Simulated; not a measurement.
# Ge3W2: what a guessed cell relaxes into, part 2 of 2

Aim: relax a trial structure of Ge3W2 and see where it ends.

DFT PBE, scalar-relativistic, plane waves, PAW. Earlier steps stand in the parts before.

### 4 Relaxation on the finer mesh

The end of the coarse run is made exact in the group found at a tolerance of 0.06 Å and reduced to its primitive cell.

input.yaml reads:

```yaml
crystal:
  lattice:
    - [4.805180533, 0.0, 0.0]
    - [0.0, 4.805180533, 0.0]
    - [0.0, 0.0, 4.805180533]
  atoms:
    - { symbol: Ge, position: [0.5, 0.0, 0.0] }
    - { symbol: Ge, position: [0.0, 0.5, 0.0] }
    - { symbol: Ge, position: [0.0, 0.0, 0.5] }
    - { symbol: W, position: [0.5, 0.5, 0.5] }
    - { symbol: W, position: [0.0, 0.0, 0.0] }
basis:
  ecutwfc: 420
kpoints:
  mp_grid: { grid: [8, 8, 8] }
hamiltonian:
  xc: pbe
scf:
  occupations: { method: gaussian, width: 0.1 }
output:
  forces: true
  stress: true
  eigenvalues: true
relax:
  adjacent_minimum: "off"
  f_tol: 0.01
  max_steps: 80
  cell: { stress_tol: 0.05 }
```

Launch:

```console
> dft run input.yaml --threads 1 --pin off --max-ram 2560MiB --backend cpu --events-out ev --progress --plain --runs-dir out
```

Output, shortened:

```text
Warning: RAYON_NUM_THREADS=1 ignored (pool sized by the plan → 1); use --threads N
[...]
Pseudopotentials: kind: paw
Pseudopotential: Ge, paw, valence charge 14, recommended cutoff 420 eV (normal), Ge.paw
Pseudopotential: W, paw, valence charge 14, recommended cutoff 420 eV (normal), W.paw
Functional definition: PBE
[...]
Crystal: 5 atoms, lattice volume = 110.950 Å³
Basis set: ecut = 420 eV, 2109 PW (Γ), exchange–correlation on 72×72×72 points (8 copies of the dense FFT grid, shifted against one another)
Bands: 42, of which v1, the nominal top of the filled ones, is band 35 counted from 1 (34 counted from 0)
Symmetry: 48 space group operations
Space group: Pm-3m (ITA 221), of the structure as read, at distance tolerance 4.8e-5 Å
k-points: 35 of 512
[...]
SCF iter   1: F=—  HF=-33646.050350 eV  |F-HF|=—  |Δ(HF+E_count)|=         —  Δρ=9.72e-3  dr2=8.13e-2  ethr=1.77e-3  ⟨swp⟩=5.9  Hψ=5861  notcnv=0
[...]
       -0.013075      -0.000000       0.000000
       -0.000000      -0.013075      -0.000000
        0.000000      -0.000000      -0.013075
  P = ⅓ Tr σ = -0.0131 GPa (-0.131 kbar)
--- Band table (eV; the first three rows and the last of 35) ---
[...]
--- Relaxed structure (2 steps of the walk, 2 accepted, 1 SCFs on fresh bases) ---
  F+E_penalty+E_count = -33646.04700084 eV   max|allowed force component| = 1.891e-29 eV/Å   (the final SCF, on the basis selected at the relaxed cell)
  cell:  # Å, volume = 111.0596 Å³
    - [4.806756000734405, 1.2162448216507933e-35, 2.0061770254033705e-35]
    - [1.2162448216507933e-35, 4.806756000734405, 0.0]
    - [2.0061770254033705e-35, 0.0, 4.806756000734405]
  atoms:
    - { symbol: Ge, position: [0.5, -2.6093934083561165e-39, -7.175831872979153e-39] }
    - { symbol: Ge, position: [1.5656360450136365e-38, 0.5, 2.6093934083560607e-39] }
    - { symbol: Ge, position: [1.5656360450136365e-38, -3.522681101280683e-38, 0.5] }
    - { symbol: W, position: [0.5, 0.5, 0.5] }
    - { symbol: W, position: [1.5656360450136373e-38, -2.609393408356062e-39, 5.871135168801138e-39] }
```

Wall time 25 s (1 thread of Intel Xeon Platinum 8488C (Sapphire Rapids), shared host); peak memory 0.52 GiB.

Step by step:

```csv
step,E - E(step 1) (eV/cell),largest force component (eV/Å),pressure (GPa),volume (Å³)
1,0.0000,0.0000,0.07,110.95
2,0.0000,0.0000,-0.01,111.06
3,0.0000,0.0000,-0.01,111.06
```

Step 1 is the start. Step 3 repeats the geometry before it on a plane-wave basis chosen anew for that cell, so its energy need not be comparable with the rows above.

|  | before | after | change |
| --- | --- | --- | --- |
| a (Å) | 4.805 | 4.807 | 0.0 % |
| b (Å) | 4.805 | 4.807 | 0.0 % |
| c (Å) | 4.805 | 4.807 | 0.0 % |
| volume (Å³/atom) | 22.19 | 22.21 | +0.1 % |
| shortest distance (Å) | 2.403 | 2.403 | 0.0 % |
| space group (0.01 Å) | Pm-3m | Pm-3m | same |

The run keeps the 48 symmetry operations of the start, so it could not have lowered the symmetry.

### 5 What came out

This closing draws on all 2 parts. Changes of volume or cell count from the first structure of part 1.

```
                              quantity                                                                      value
symmetry at the end (tolerance 0.05 Å)                                                space group Pm-3m (No. 221)
                     conventional cell  a = 4.807 Å, b = 4.807 Å, c = 4.807 Å, α = 90.00°, β = 90.00°, γ = 90.00°
                                volume                                                              22.21 Å³/atom
              energy over the elements                                                              +1.72 eV/atom
                       gap on the mesh                                                               none (metal)
```

**Reading.** The space group Pm-3m (No. 221) is kept, and the volume per atom grows by 73.6 % from the first guess. The formation energy is positive, so the separate elements lie lower. No finished test with a distortion of lower symmetry is shown, so the end may be a saddle point. Spin-orbit coupling is left out for W.
